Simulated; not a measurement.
Debugging a single point in a Gaussian basis of C2H4F2OSi, SMILES O=CC(F)(F)[SiH3] (Python API).

`c2h4f2osi.py`
```python
import dft as az
from ase import Atoms

BASIS = "def2-SVP"
XC = "B3LYP"
VDW = "d3bj"

atoms = Atoms(["O", "C", "C", "F", "F", "Si", "H", "H", "H", "H"], positions=[
    (1.8245, -0.4423, 1.5289),
    (0.9657, -0.9454, 0.7661),
    (0.3685, -0.3331, -0.5087),
    (-0.0261, -1.3138, -1.3014),
    (1.3762, 0.2621, -1.259),
    (-0.9501, 0.9002, -0.1582),
    (0.5922, -1.9358, 1.0252),
    (-1.9988, 0.2734, 0.6411),
    (-1.5838, 1.4073, -1.3639),
    (-0.4851, 2.0763, 0.6327),
])
c2h4f2osi = az.Crystal.molecule_from_ase(atoms)

calculation = (
    c2h4f2osi
    .basis(gaussian=BASIS)
    .functional(XC, dispersion=VDW)
)
outcome = calculation.run()
data = outcome.report

for key in ("converged", "free_energy_ev", "reference_energy_ev", "n_frozen", "n_occupied", "n_virtual"):
    print(f"{key:22s} {data[key]}")

field = data["mean_field"]
print("<S^2> =", round(abs(field["state"]["spin_squared"]), 4), " relativity:", field["relativity"])
print("passes:", field["passes"])
if "symmetry" in field:
    print("occupied orbitals by irrep:", field["symmetry"]["occupied"])
```

Output of `python c2h4f2osi.py`:
```text
Traceback (most recent call last):
  File "c2h4f2osi.py", line 24, in <module>
    .basis(gaussian=BASIS)
     ^^^^^
AttributeError: 'Crystal' object has no attribute 'basis'
```

Find the fault and give the corrected script.

The fault: settings are called on the crystal, without .calculation(). Mended:

```diff
--- before
+++ after
@@ -22,3 +22,3 @@
 calculation = (
-    c2h4f2osi
+    c2h4f2osi.calculation()
     .basis(gaussian=BASIS)
```

After the fix:

```console
$ python c2h4f2osi.py
converged              True
free_energy_ev         -17486.96033196226
reference_energy_ev    -17486.604222226662
n_frozen               0
n_occupied             [28, 28]
n_virtual              [80, 80]
<S^2> = 0.0  relativity: none
passes: {'evaluations': 15, 'products': 13}
occupied orbitals by irrep: [{'A': 28}, {'A': 28}]
```

Caveats:
- Total energies depend on the basis set; only differences at equal settings carry meaning.
- The geometry is a force-field or estimated start, not a minimum of this method, and the basis set is short of its limit.
- Total less reference energy is the dispersion correction.
- b3lyp holds the VWN-RPA fit, as in Gaussian; the form of ORCA and Turbomole is b3lyp5.
- The whole script took 4.4 s on 1 thread of Intel(R) Xeon(R) Platinum 8488C (Sapphire Rapids), with other jobs on the host, peak memory 0.28 GiB.

(Lines on the test bed's own set-up are left out of the output.)
